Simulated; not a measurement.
# RaSi3: finding the volume of zero pressure

The cell of RaSi3 is brought to zero pressure in steps from a wide start, first on a coarse mesh.

Computed with an electronic-structure code (DFT PBE, scalar-relativistic, plane waves, PAW, unless a step's input says otherwise).

### Step 1. The structure to begin with

The structure is cubic, space group Pm-3m (No. 221). The conventional cell has a = 5.006 Å, b = 5.006 Å, c = 5.006 Å, α = 90.00°, β = 90.00°, γ = 90.00°. Around Ra (site symmetry m-3m) lie 12 Si at 3.54 Å. Around Si (site symmetry 4/mmm) lie 4 Ra at 3.54 Å and 8 Si at 3.54 Å.

Coordinates:

```
CELL_PARAMETERS angstrom
5.00586 0.00000 0.00000
0.00000 5.00586 0.00000
0.00000 0.00000 5.00586
ATOMIC_POSITIONS crystal
Ra 0.00000 0.00000 0.00000
Si 0.00000 0.50000 0.50000
Si 0.50000 0.50000 0.00000
Si 0.50000 0.00000 0.50000
```

### Step 2. Coarse mesh, 31.36 Å³/atom

Contents of input.yaml:

```yaml
crystal:
  lattice:
    - [5.0058597965, 0.0, 0.0]
    - [0.0, 5.0058597965, 0.0]
    - [0.0, 0.0, 5.0058597965]
  atoms:
    - { symbol: Ra, position: [0.0, 0.0, 0.0] }
    - { symbol: Si, position: [0.0, 0.5, 0.5] }
    - { symbol: Si, position: [0.5, 0.5, 0.0] }
    - { symbol: Si, position: [0.5, 0.0, 0.5] }
basis:
  ecutwfc: 600
  ecutrho_ratio: 5
kpoints:
  mp_grid: { grid: [4, 4, 4] }
hamiltonian:
  xc: pbe
scf:
  occupations: { method: gaussian, width: 0.1 }
output:
  forces: true
  stress: true
  eigenvalues: true
```

Command:

```sh
$ dft run input.yaml --threads 2 --pin off --max-ram 5632MiB --backend cpu --events-out ev --progress --plain --runs-dir out
```

The program printed (excerpt; [...] marks lines left out):

```text
Warning: RAYON_NUM_THREADS=2 ignored (pool sized by the plan → 2); use --threads N
[...]
Pseudopotentials: kind: paw
Pseudopotential: Ra, paw, valence charge 20, recommended cutoff 540 eV (normal), Ra.paw
Pseudopotential: Si, paw, valence charge 4, recommended cutoff 420 eV (normal), Si.paw
Functional definition: PBE
[...]
Crystal: 4 atoms, lattice volume = 125.440 Å³
Basis set: ecut = 600 eV, 4139 PW (Γ), exchange–correlation on 90×90×90 points (8 copies of the dense FFT grid, shifted against one another)
Bands: 20, of which v1, the nominal top of the filled ones, is band 16 counted from 1 (15 counted from 0)
Symmetry: 48 space group operations
Space group: Pm-3m (ITA 221), of the structure as read, at distance tolerance 5.0e-5 Å
k-points: 10 of 64
[...]
SCF iter   1: F=—  HF=-17263.286305 eV  |F-HF|=—  |Δ(HF+E_count)|=         —  Δρ=2.40e-2  dr2=2.47e0  ethr=3.10e-3  ⟨swp⟩=6.9  Hψ=1091  notcnv=0
[...]
SCF iter   7: F=-17262.430906 eV  HF=-17262.430906 eV  |F-HF|=5.22e-8  |Δ(HF+E_count)|=   1.08e-6  Δρ=6.25e-6  dr2=7.14e-8  ethr=3.13e-10  ⟨swp⟩=7.9  Hψ=1150  notcnv=0
[...]
SCF converged after 7 iterations
Free energy (F): -17262.430906 eV
[...]
E sigma→0 (E₀):  -17262.418215 eV
Entropy (-TS):   -0.025383 eV (-6.346 meV/atom)
Fermi energy:    6.358568 eV
[...]
--- Forces (eV/Å), atoms counted from 1 ---
  atom   1  Ra    -0.00000000     0.00000000     0.00000000
  atom   2  Si     0.00000000     0.00000000    -0.00000000
  atom   3  Si    -0.00000000    -0.00000000    -0.00000000
  atom   4  Si    -0.00000000     0.00000000     0.00000000
[...]
--- Stress (GPa, compression-positive) ---
       -6.566614       0.000000       0.000000
       -0.000000      -6.566614       0.000000
        0.000000       0.000000      -6.566614
  P = ⅓ Tr σ = -6.5666 GPa (-65.666 kbar)
--- Band table (eV; the first three rows and the last of 10) ---
  k-point 0: bands = ["-56.5076", "-56.5076", "-56.5067", "-56.5067", "-56.5067", "-22.5177", "-4.4083", "-4.4083", "-4.4083", "-2.1814", "0.9707", "0.9707", "4.9870", "4.9870", "4.9870", "7.4250", "7.4250", "7.4250", "9.2563", "9.2563"]
[...]
```

It took 1.7 s on 2 threads of Arm Neoverse V1, shared host; peak memory 0.59 GiB.

### Step 3. Coarse mesh, 29.99 Å³/atom

input.yaml, as its differences from that of step 2:

```diff
@@ -2,5 +2,5 @@
   lattice:
-    - [5.0058597965, 0.0, 0.0]
-    - [0.0, 5.0058597965, 0.0]
-    - [0.0, 0.0, 5.0058597965]
+    - [4.9317192513, 0.0, 0.0]
+    - [0.0, 4.9317192513, 0.0]
+    - [0.0, 0.0, 4.9317192513]
   atoms:
```

Command:

```sh
$ dft run input.yaml --threads 2 --pin off --max-ram 5632MiB --backend cpu --events-out ev --progress --plain --runs-dir out
```

The program printed (excerpt; [...] marks lines left out):

```text
[...]
SCF converged after 7 iterations
Free energy (F): -17262.649771 eV
[...]
E sigma→0 (E₀):  -17262.638105 eV
Entropy (-TS):   -0.023332 eV (-5.833 meV/atom)
Fermi energy:    6.800441 eV
[...]
--- Forces (eV/Å), atoms counted from 1 ---
  atom   1  Ra    -0.00000000     0.00000000    -0.00000000
  atom   2  Si    -0.00000000     0.00000000     0.00000000
  atom   3  Si    -0.00000000     0.00000000    -0.00000000
  atom   4  Si    -0.00000000     0.00000000     0.00000000
[...]
--- Stress (GPa, compression-positive) ---
       -6.173822       0.000000       0.000000
        0.000000      -6.173822       0.000000
        0.000000       0.000000      -6.173822
  P = ⅓ Tr σ = -6.1738 GPa (-61.738 kbar)
--- Band table (eV; the first three rows and the last of 10) ---
  k-point 0: bands = ["-55.9334", "-55.9334", "-55.9322", "-55.9322", "-55.9322", "-21.9629", "-3.8949", "-3.8949", "-3.8949", "-1.9071", "1.4469", "1.4469", "5.3872", "5.3872", "5.3872", "7.8956", "7.8956", "7.8956", "9.7577", "9.7577"]
[...]
```

It took 1.6 s on 2 threads of Arm Neoverse V1, shared host; peak memory 0.57 GiB.

### Step 4. Coarse mesh, 28.49 Å³/atom

input.yaml, as its differences from that of step 3:

```diff
@@ -2,5 +2,5 @@
   lattice:
-    - [4.9317192513, 0.0, 0.0]
-    - [0.0, 4.9317192513, 0.0]
-    - [0.0, 0.0, 4.9317192513]
+    - [4.8481146382, 0.0, 0.0]
+    - [0.0, 4.8481146382, 0.0]
+    - [0.0, 0.0, 4.8481146382]
   atoms:
```

Command:

```sh
$ dft run input.yaml --threads 2 --pin off --max-ram 5632MiB --backend cpu --events-out ev --progress --plain --runs-dir out
```

The program printed (excerpt; [...] marks lines left out):

```text
[...]
SCF converged after 7 iterations
Free energy (F): -17262.866776 eV
[...]
E sigma→0 (E₀):  -17262.856550 eV
Entropy (-TS):   -0.020452 eV (-5.113 meV/atom)
Fermi energy:    7.318375 eV
[...]
--- Forces (eV/Å), atoms counted from 1 ---
  atom   1  Ra    -0.00000000    -0.00000000    -0.00000000
  atom   2  Si     0.00000000     0.00000000     0.00000000
  atom   3  Si    -0.00000000     0.00000000    -0.00000000
  atom   4  Si    -0.00000000    -0.00000000     0.00000000
[...]
--- Stress (GPa, compression-positive) ---
       -5.336194       0.000000       0.000000
       -0.000000      -5.336194       0.000000
        0.000000       0.000000      -5.336194
  P = ⅓ Tr σ = -5.3362 GPa (-53.362 kbar)
--- Band table (eV; the first three rows and the last of 10) ---
  k-point 0: bands = ["-55.2598", "-55.2598", "-55.2582", "-55.2582", "-55.2582", "-21.3161", "-3.2999", "-3.2999", "-3.2999", "-1.5732", "2.0167", "2.0167", "5.8764", "5.8764", "5.8764", "8.4592", "8.4592", "8.4592", "10.3251", "10.3603"]
[...]
```

Wall time 1.6 s (2 threads of Arm Neoverse V1, shared host); peak memory 0.56 GiB.

### Step 5. Coarse mesh, 27.06 Å³/atom

input.yaml, as its differences from that of step 4:

```diff
@@ -2,5 +2,5 @@
   lattice:
-    - [4.8481146382, 0.0, 0.0]
-    - [0.0, 4.8481146382, 0.0]
-    - [0.0, 0.0, 4.8481146382]
+    - [4.7659273262, 0.0, 0.0]
+    - [0.0, 4.7659273262, 0.0]
+    - [0.0, 0.0, 4.7659273262]
   atoms:
```

Command:

```sh
$ dft run input.yaml --threads 2 --pin off --max-ram 5632MiB --backend cpu --events-out ev --progress --plain --runs-dir out
```

The program printed (excerpt; [...] marks lines left out):

```text
[...]
SCF converged after 7 iterations
Free energy (F): -17263.036120 eV
[...]
E sigma→0 (E₀):  -17263.027309 eV
Entropy (-TS):   -0.017621 eV (-4.405 meV/atom)
Fermi energy:    7.858233 eV
[...]
--- Forces (eV/Å), atoms counted from 1 ---
  atom   1  Ra    -0.00000000     0.00000000    -0.00000000
  atom   2  Si     0.00000000     0.00000000     0.00000000
  atom   3  Si    -0.00000000     0.00000000     0.00000000
  atom   4  Si    -0.00000000     0.00000000     0.00000000
[...]
--- Stress (GPa, compression-positive) ---
       -4.117844       0.000000       0.000000
        0.000000      -4.117844       0.000000
        0.000000       0.000000      -4.117844
  P = ⅓ Tr σ = -4.1178 GPa (-41.178 kbar)
--- Band table (eV; the first three rows and the last of 10) ---
  k-point 0: bands = ["-54.5668", "-54.5668", "-54.5647", "-54.5647", "-54.5647", "-20.6549", "-2.6954", "-2.6954", "-2.6954", "-1.2187", "2.6099", "2.6099", "6.3984", "6.3984", "6.3984", "9.0484", "9.0484", "9.0484", "10.9030", "10.9964"]
[...]
```

Wall time 1.6 s (2 threads of Arm Neoverse V1, shared host); peak memory 0.55 GiB.

### Step 6. Coarse mesh, 25.71 Å³/atom

input.yaml, as its differences from that of step 5:

```diff
@@ -2,5 +2,5 @@
   lattice:
-    - [4.7659273262, 0.0, 0.0]
-    - [0.0, 4.7659273262, 0.0]
-    - [0.0, 0.0, 4.7659273262]
+    - [4.6851332887, 0.0, 0.0]
+    - [0.0, 4.6851332887, 0.0]
+    - [0.0, 0.0, 4.6851332887]
   atoms:
```

Command:

```sh
$ dft run input.yaml --threads 2 --pin off --max-ram 5632MiB --backend cpu --events-out ev --progress --plain --runs-dir out
```

The program printed (excerpt; [...] marks lines left out):

```text
[...]
SCF converged after 7 iterations
Free energy (F): -17263.149402 eV
[...]
E sigma→0 (E₀):  -17263.142628 eV
Entropy (-TS):   -0.013548 eV (-3.387 meV/atom)
Fermi energy:    8.424312 eV
[...]
--- Forces (eV/Å), atoms counted from 1 ---
  atom   1  Ra    -0.00000000    -0.00000000    -0.00000000
  atom   2  Si    -0.00000000     0.00000000    -0.00000000
  atom   3  Si    -0.00000000     0.00000000     0.00000000
  atom   4  Si    -0.00000000     0.00000000     0.00000000
[...]
--- Stress (GPa, compression-positive) ---
       -2.501400       0.000000       0.000000
       -0.000000      -2.501400       0.000000
        0.000000       0.000000      -2.501400
  P = ⅓ Tr σ = -2.5014 GPa (-25.014 kbar)
--- Band table (eV; the first three rows and the last of 10) ---
  k-point 0: bands = ["-53.8523", "-53.8523", "-53.8498", "-53.8498", "-53.8498", "-19.9777", "-2.0800", "-2.0800", "-2.0800", "-0.8429", "3.2250", "3.2250", "6.9540", "6.9540", "6.9540", "9.6631", "9.6631", "9.6631", "11.5026", "11.6690"]
[...]
```

Wall time 1.7 s (2 threads of Arm Neoverse V1, shared host); peak memory 0.53 GiB.

### Step 7. Coarse mesh, 24.42 Å³/atom

input.yaml, as its differences from that of step 6:

```diff
@@ -2,5 +2,5 @@
   lattice:
-    - [4.6851332887, 0.0, 0.0]
-    - [0.0, 4.6851332887, 0.0]
-    - [0.0, 0.0, 4.6851332887]
+    - [4.6057089063, 0.0, 0.0]
+    - [0.0, 4.6057089063, 0.0]
+    - [0.0, 0.0, 4.6057089063]
   atoms:
```

Command:

```sh
$ dft run input.yaml --threads 2 --pin off --max-ram 5632MiB --backend cpu --events-out ev --progress --plain --runs-dir out
```

The program printed (excerpt; [...] marks lines left out):

```text
[...]
SCF converged after 7 iterations
Free energy (F): -17263.197666 eV
[...]
E sigma→0 (E₀):  -17263.192891 eV
Entropy (-TS):   -0.009551 eV (-2.388 meV/atom)
Fermi energy:    9.018642 eV
[...]
--- Forces (eV/Å), atoms counted from 1 ---
  atom   1  Ra    -0.00000000     0.00000000     0.00000000
  atom   2  Si     0.00000000     0.00000000    -0.00000000
  atom   3  Si    -0.00000000     0.00000000     0.00000000
  atom   4  Si    -0.00000000     0.00000000     0.00000000
[...]
--- Stress (GPa, compression-positive) ---
       -0.399646       0.000000       0.000000
        0.000000      -0.399646       0.000000
        0.000000       0.000000      -0.399646
  P = ⅓ Tr σ = -0.3996 GPa (-3.996 kbar)
--- Band table (eV; the first three rows and the last of 10) ---
  k-point 0: bands = ["-53.1137", "-53.1137", "-53.1109", "-53.1109", "-53.1109", "-19.2827", "-1.4520", "-1.4520", "-1.4520", "-0.4444", "3.8616", "3.8616", "7.5444", "7.5444", "7.5444", "10.3042", "10.3042", "10.3042", "12.1250", "12.3821"]
[...]
```

Run time: 1.6 s. Hardware: 2 threads of Arm Neoverse V1, shared host; peak memory 0.52 GiB.

### Step 8. Coarse mesh, 24.22 Å³/atom

input.yaml, as its differences from that of step 7:

```diff
@@ -2,5 +2,5 @@
   lattice:
-    - [4.6057089063, 0.0, 0.0]
-    - [0.0, 4.6057089063, 0.0]
-    - [0.0, 0.0, 4.6057089063]
+    - [4.5926117317, 0.0, 0.0]
+    - [0.0, 4.5926117317, 0.0]
+    - [0.0, 0.0, 4.5926117317]
   atoms:
```

Command:

```sh
$ dft run input.yaml --threads 2 --pin off --max-ram 5632MiB --backend cpu --events-out ev --progress --plain --runs-dir out
```

The program printed (excerpt; [...] marks lines left out):

```text
[...]
SCF converged after 7 iterations
Free energy (F): -17263.198701 eV
[...]
E sigma→0 (E₀):  -17263.194218 eV
Entropy (-TS):   -0.008965 eV (-2.241 meV/atom)
Fermi energy:    9.120650 eV
[...]
--- Forces (eV/Å), atoms counted from 1 ---
  atom   1  Ra    -0.00000000     0.00000000     0.00000000
  atom   2  Si    -0.00000000     0.00000000    -0.00000000
  atom   3  Si    -0.00000000     0.00000000     0.00000000
  atom   4  Si    -0.00000000    -0.00000000     0.00000000
[...]
--- Stress (GPa, compression-positive) ---
        0.004158       0.000000       0.000000
       -0.000000       0.004158       0.000000
        0.000000       0.000000       0.004158
  P = ⅓ Tr σ = 0.0042 GPa (0.042 kbar)
--- Band table (eV; the first three rows and the last of 10) ---
  k-point 0: bands = ["-52.9881", "-52.9881", "-52.9853", "-52.9853", "-52.9853", "-19.1651", "-1.3461", "-1.3461", "-1.3461", "-0.3757", "3.9697", "3.9697", "7.6462", "7.6462", "7.6462", "10.4137", "10.4137", "10.4137", "12.2309", "12.4897"]
[...]
```

Run time: 1.6 s. Hardware: 2 threads of Arm Neoverse V1, shared host; peak memory 0.52 GiB.

### Step 9. Fine mesh, 24.22 Å³/atom

input.yaml, as its differences from that of step 8:

```diff
@@ -14,3 +14,3 @@
 kpoints:
-  mp_grid: { grid: [4, 4, 4] }
+  mp_grid: { grid: [10, 10, 10] }
 hamiltonian:
@@ -23 +23,7 @@
   eigenvalues: true
+checkpoint:
+  read: start.run
+  write: ck
+  compress: false
+  write_wavefunctions: false
+  write_every: 100000
```

Command:

```sh
$ dft run input.yaml --threads 2 --pin off --max-ram 5632MiB --backend cpu --events-out ev --progress --plain --runs-dir out
```

The program printed (excerpt; [...] marks lines left out):

```text
[...]
SCF converged after 5 iterations
Free energy (F): -17263.230376 eV
[...]
E sigma→0 (E₀):  -17263.224063 eV
Entropy (-TS):   -0.012626 eV (-3.156 meV/atom)
Fermi energy:    9.152294 eV
[...]
--- Forces (eV/Å), atoms counted from 1 ---
  atom   1  Ra    -0.00000000    -0.00000000    -0.00000000
  atom   2  Si    -0.00000000     0.00000000     0.00000000
  atom   3  Si    -0.00000000     0.00000000     0.00000000
  atom   4  Si    -0.00000000     0.00000000     0.00000000
[...]
--- Stress (GPa, compression-positive) ---
        0.875715      -0.000000       0.000000
        0.000000       0.875715       0.000000
        0.000000       0.000000       0.875715
  P = ⅓ Tr σ = 0.8757 GPa (8.757 kbar)
--- Band table (eV; the first three rows and the last of 56) ---
  k-point 0: bands = ["-52.9695", "-52.9695", "-52.9687", "-52.9687", "-52.9687", "-19.1575", "-1.3406", "-1.3406", "-1.3406", "-0.3705", "3.9808", "3.9808", "7.6483", "7.6483", "7.6483", "10.4252", "10.4252", "10.4252", "12.2267", "12.4940"]
[...]
```

Run time: 5.4 s. Hardware: 2 threads of Arm Neoverse V1, shared host; peak memory 0.61 GiB.

start.run is the saved state of the run that this one goes on from.

### Step 10. Fine mesh, 24.36 Å³/atom

input.yaml, as its differences from that of step 9:

```diff
@@ -2,5 +2,5 @@
   lattice:
-    - [4.5926117317, 0.0, 0.0]
-    - [0.0, 4.5926117317, 0.0]
-    - [0.0, 0.0, 4.5926117317]
+    - [4.6015317727, 0.0, 0.0]
+    - [0.0, 4.6015317727, 0.0]
+    - [0.0, 0.0, 4.6015317727]
   atoms:
@@ -23,7 +23 @@
   eigenvalues: true
-checkpoint:
-  read: start.run
-  write: ck
-  compress: false
-  write_wavefunctions: false
-  write_every: 100000
```

Command:

```sh
$ dft run input.yaml --threads 2 --pin off --max-ram 5632MiB --backend cpu --events-out ev --progress --plain --runs-dir out
```

The program printed (excerpt; [...] marks lines left out):

```text
[...]
SCF converged after 7 iterations
Free energy (F): -17263.232975 eV
[...]
E sigma→0 (E₀):  -17263.226692 eV
Entropy (-TS):   -0.012568 eV (-3.142 meV/atom)
Fermi energy:    9.079640 eV
[...]
--- Forces (eV/Å), atoms counted from 1 ---
  atom   1  Ra    -0.00000000    -0.00000000     0.00000000
  atom   2  Si     0.00000000     0.00000000     0.00000000
  atom   3  Si    -0.00000000    -0.00000000    -0.00000000
  atom   4  Si    -0.00000000    -0.00000000     0.00000000
[...]
--- Stress (GPa, compression-positive) ---
        0.598655      -0.000000      -0.000000
        0.000000       0.598655       0.000000
        0.000000       0.000000       0.598655
  P = ⅓ Tr σ = 0.5987 GPa (5.987 kbar)
--- Band table (eV; the first three rows and the last of 56) ---
  k-point 0: bands = ["-53.0560", "-53.0560", "-53.0552", "-53.0552", "-53.0552", "-19.2385", "-1.4137", "-1.4137", "-1.4137", "-0.4168", "3.9073", "3.9073", "7.5793", "7.5793", "7.5793", "10.3506", "10.3506", "10.3506", "12.1553", "12.4257"]
[...]
```

It took 6.3 s on 2 threads of Arm Neoverse V1, shared host; peak memory 0.62 GiB.

### Step 11. Fine mesh, 24.68 Å³/atom

input.yaml, as its differences from that of step 10:

```diff
@@ -2,5 +2,5 @@
   lattice:
-    - [4.6015317727, 0.0, 0.0]
-    - [0.0, 4.6015317727, 0.0]
-    - [0.0, 0.0, 4.6015317727]
+    - [4.6217062683, 0.0, 0.0]
+    - [0.0, 4.6217062683, 0.0]
+    - [0.0, 0.0, 4.6217062683]
   atoms:
```

Command:

```sh
$ dft run input.yaml --threads 2 --pin off --max-ram 5632MiB --backend cpu --events-out ev --progress --plain --runs-dir out
```

The program printed (excerpt; [...] marks lines left out):

```text
Warning: RAYON_NUM_THREADS=2 ignored (pool sized by the plan → 2); use --threads N
[...]
Pseudopotentials: kind: paw
Pseudopotential: Ra, paw, valence charge 20, recommended cutoff 540 eV (normal), Ra.paw
Pseudopotential: Si, paw, valence charge 4, recommended cutoff 420 eV (normal), Si.paw
Functional definition: PBE
[...]
Crystal: 4 atoms, lattice volume = 98.720 Å³
Basis set: ecut = 600 eV, 3287 PW (Γ), exchange–correlation on 90×90×90 points (8 copies of the dense FFT grid, shifted against one another)
Bands: 20, of which v1, the nominal top of the filled ones, is band 16 counted from 1 (15 counted from 0)
Symmetry: 48 space group operations
Space group: Pm-3m (ITA 221), of the structure as read, at distance tolerance 4.6e-5 Å
k-points: 56 of 1000
[...]
SCF iter   1: F=—  HF=-17264.133403 eV  |F-HF|=—  |Δ(HF+E_count)|=         —  Δρ=2.76e-2  dr2=2.47e0  ethr=3.10e-3  ⟨swp⟩=7.1  Hψ=6329  notcnv=0
[...]
SCF converged after 7 iterations
Free energy (F): -17263.235346 eV
[...]
E sigma→0 (E₀):  -17263.229162 eV
Entropy (-TS):   -0.012368 eV (-3.092 meV/atom)
Fermi energy:    8.917669 eV
[...]
--- Forces (eV/Å), atoms counted from 1 ---
  atom   1  Ra     0.00000000     0.00000000    -0.00000000
  atom   2  Si     0.00000000     0.00000000    -0.00000000
  atom   3  Si    -0.00000000    -0.00000000    -0.00000000
  atom   4  Si    -0.00000000    -0.00000000    -0.00000000
[...]
--- Stress (GPa, compression-positive) ---
       -0.001893      -0.000000       0.000000
       -0.000000      -0.001893       0.000000
        0.000000       0.000000      -0.001893
  P = ⅓ Tr σ = -0.0019 GPa (-0.019 kbar)
--- Band table (eV; the first three rows and the last of 56) ---
  k-point 0: bands = ["-53.2502", "-53.2502", "-53.2494", "-53.2494", "-53.2494", "-19.4211", "-1.5784", "-1.5784", "-1.5784", "-0.5201", "3.7429", "3.7429", "7.4257", "7.4257", "7.4257", "10.1836", "10.1836", "10.1836", "11.9956", "12.2400"]
[...]
```

Wall time 6.4 s (2 threads of Arm Neoverse V1, shared host); peak memory 0.62 GiB.

### Step 12. Pressure against volume

| mesh | volume (Å³/atom) | pressure (GPa) | gap on the mesh |
| --- | --- | --- | --- |
| 4×4×4 | 31.360 | -6.57 | none (metal) |
| 4×4×4 | 29.987 | -6.17 | none (metal) |
| 4×4×4 | 28.488 | -5.34 | none (metal) |
| 4×4×4 | 27.063 | -4.12 | none (metal) |
| 4×4×4 | 25.710 | -2.50 | none (metal) |
| 4×4×4 | 24.425 | -0.40 | none (metal) |
| 4×4×4 | 24.217 | 0.00 | none (metal) |
| 10×10×10 | 24.217 | 0.88 | none (metal) |
| 10×10×10 | 24.358 | 0.60 | none (metal) |
| 10×10×10 | 24.680 | 0.00 | none (metal) |

### Step 13. Summary of results

```
       quantity                                                                      value
   relaxed cell  a = 4.622 Å, b = 4.622 Å, c = 4.622 Å, α = 90.00°, β = 90.00°, γ = 90.00°
         volume                                                              24.68 Å³/atom
  pressure left                                                                   0.00 GPa
gap on the mesh                                                               none (metal)
```

What this shows: 10 runs bring the pressure to 0.00 GPa, at 79 % of the first volume. The runs treat Ra without spin-orbit coupling.
